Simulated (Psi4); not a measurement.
**GaH2F (SMILES [H][Ga]([H])[F]) at PBE/6-31G(d) (spherical functions, sweep point 3)**

What is the vertical electron affinity of GaH2F at PBE/6-31G* (spherical functions, sweep point 3)? 

The results are computed with Psi4 1.11.

3 further runs of the same task are left out: 2 that didn't finish, 1 set aside as unsound or not needed.

### 1 Starting point

GaH2F: 4 atoms, total charge 0, spin state singlet. SMILES: `[H][Ga]([H])[F]`. Geometry: a GFN2-xTB relaxation, a rough one for these elements and not checked as a minimum.

Bond lengths: Ga1–F4 1.732 Å, Ga1–H2 1.543 Å, Ga1–H3 1.543 Å. Angles: H2–Ga1–F4 115.6°, H3–Ga1–F4 115.6°, H2–Ga1–H3 128.8°.

### 2 The energy at PBE/6-31G(d) (spherical functions, sweep point 3)

The input, job.in:

```
memory 1.6 GB

molecule {
  0 1
  Ga     0.09681067     0.16111805     0.00149288
  H      2.99880639    -0.11330798     0.02621050
  H     -1.50699989     2.59569001    -0.03586700
  F     -1.58863606    -2.64350008     0.00814472
  units au
  symmetry c1
}

set globals {
  basis 6-31G*
  reference rks
  puream true
  scf_type pk
  dft_radial_points 99
  dft_spherical_points 590
}

result, w = energy('pbe', return_wfn=True)
```

The run is started by

```
psi4 -n 1 job.in job.out
```

job.out:

```text
[...]
  Running in c1 symmetry.
[...]
  Nuclear repulsion =  110.158828920347531
[...]
  Multiplicity = 1
[...]
  Nalpha       = 21
  Nbeta        = 21
[...]
    Number of basis functions: 50
[...]
   @RKS iter   1: -2023.24349443841447   -1.28004e+00   6.07333e-02 ADIIS/DIIS
[...]
   @RKS iter   9: -2025.23743747175445   -2.09355e-07   9.50376e-07 DIIS
[...]
    Orbital Energies [Eh]
    ---------------------
    Doubly Occupied:
       1A   -370.950483     2A    -45.380464     3A    -40.229039
       4A    -40.224329     5A    -40.224054     6A    -24.224020
       7A     -5.314194     8A     -3.646384     9A     -3.635245
      10A     -3.634085    11A     -1.023931    12A     -0.759641
      13A     -0.756108    14A     -0.754382    15A     -0.751326
      16A     -0.745867    17A     -0.429932    18A     -0.329838
      19A     -0.328821    20A     -0.317649    21A     -0.268549
[...]
  @RKS Final Energy: -2025.23743747175445
   => Energetics <=
    Nuclear Repulsion Energy =            110.1588289203475313
    One-Electron Energy =               -3042.7558540902832647
    Two-Electron Energy =                 993.1860103588359152
    DFT Exchange-Correlation Energy =     -85.8264226606544725
    Empirical Dispersion Energy =           0.0000000000000000
    VV10 Nonlocal Energy =                  0.0000000000000000
    Total Energy =                      -2025.2374374717544470
[...]
 Multipole Moments:
 ------------------------------------------------------------------------------------
     Multipole            Electronic (a.u.)      Nuclear  (a.u.)        Total (a.u.)
 ------------------------------------------------------------------------------------
 L = 1.  Multiply by 2.5417464519 to convert [e a0] to [Debye]
 Dipole X            :         -0.1302797            0.4712635            0.3409838
 Dipole Y            :         -0.2167578            0.7841600            0.5674022
 Dipole Z            :          0.0059347           -0.0058401            0.0000946
 Magnitude           :                                                    0.6619783
[...]
```

Run time: 6.3 s. Hardware: 1 thread of Intel Xeon Platinum 8375C at 2.90GHz (Ice Lake), shared host; peak memory 0.51 GiB.

### 3 The doublet anion, same level

The input, calc.dat:

```
memory 1.6 GB

molecule molecule1 {
  -1 2
  Ga     0.09681067     0.16111805     0.00149288
  H      2.99880639    -0.11330798     0.02621050
  H     -1.50699989     2.59569001    -0.03586700
  F     -1.58863606    -2.64350008     0.00814472
  units bohr
  symmetry c1
}

set globals {
  reference            uks
  puream               true
  scf_type             pk
  dft_radial_points    99
  dft_spherical_points 590
  maxiter              150
}

energy_value, wavefunction = energy("pbe/6-31G*", return_wfn=True)
```

The run is started by

```
psi4 calc.dat calc.out -n 1
```

calc.out:

```text
[...]
  Running in c1 symmetry.
[...]
  Nuclear repulsion =  110.158828920347531
[...]
  Multiplicity = 2
[...]
  Nalpha       = 22
  Nbeta        = 21
[...]
    Number of basis functions: 50
[...]
   @UKS iter   1: -2022.98585269135742   -1.02240e+00   6.15741e-02 ADIIS/DIIS
[...]
   @UKS iter   9: -2025.22495872060017   -2.48539e-07   8.16040e-07 DIIS
[...]
   @S^2 Observed:                7.519801099E-01
[...]
    Orbital Energies [Eh]
    ---------------------
    Alpha Occupied:
       1A   -370.696963     2A    -45.127254     3A    -39.974595
       4A    -39.971985     5A    -39.971299     6A    -23.992218
       7A     -5.061220     8A     -3.388709     9A     -3.384088
      10A     -3.384016    11A     -0.798026    12A     -0.505340
      13A     -0.502783    14A     -0.501651    15A     -0.500608
      16A     -0.497148    17A     -0.203131    18A     -0.108665
      19A     -0.107663    20A     -0.095236    21A     -0.048068
      22A      0.106987
    Alpha Virtual:
      23A      0.169745    24A      0.204860    25A      0.227980
[...]
  @UKS Final Energy: -2025.22495872060017
   => Energetics <=
    Nuclear Repulsion Energy =            110.1588289203475313
    One-Electron Energy =               -3052.9569149059975643
    Two-Electron Energy =                1003.6018938829320177
    DFT Exchange-Correlation Energy =     -86.0287666178820416
    Empirical Dispersion Energy =           0.0000000000000000
    VV10 Nonlocal Energy =                  0.0000000000000000
    Total Energy =                      -2025.2249587206001706
[...]
 Multipole Moments:
 ------------------------------------------------------------------------------------
     Multipole            Electronic (a.u.)      Nuclear  (a.u.)        Total (a.u.)
 ------------------------------------------------------------------------------------
 L = 1.  Multiply by 2.5417464519 to convert [e a0] to [Debye]
 Dipole X            :         -0.5089573            0.4712635           -0.0376938
 Dipole Y            :         -0.8470765            0.7841600           -0.0629166
 Dipole Z            :          0.0028769           -0.0058401           -0.0029632
 Magnitude           :                                                    0.0734036
[...]
```

It took 8.1 s on 1 thread of Intel Xeon Platinum 8375C at 2.90GHz (Ice Lake), shared host; peak memory 0.51 GiB.

### 4 What came out

Level: PBE/6-31G* (spherical functions, sweep point 3).

| quantity | value |
| --- | --- |
| singlet GaH2F: total energy | -2025.23744 Eh |
| singlet GaH2F: dipole moment | 1.68 D |
| singlet GaH2F: HOMO energy | -7.31 eV |
| singlet GaH2F: LUMO energy | -2.26 eV |
| singlet GaH2F: HOMO–LUMO gap | 5.05 eV |
| doublet anion: total energy | -2025.22496 Eh |
| doublet anion: HOMO energy (highest over α and β) | 2.91 eV |
| doublet anion: LUMO energy (lowest over α and β) | 3.96 eV |
| doublet anion: ⟨S²⟩ | 0.752 |
| vertical electron affinity (to the doublet anion) | -0.340 eV |

**Reading.** The anion lies 0.34 eV (7.8 kcal/mol) above the neutral: the electron isn't bound at this level, and such a value depends on the basis. Without diffuse functions anions come out too high. The HOMO (doublet anion) lies at positive energy, 2.91 eV, as semi-local functionals often give for anions; only total energies tell whether the electron is bound.
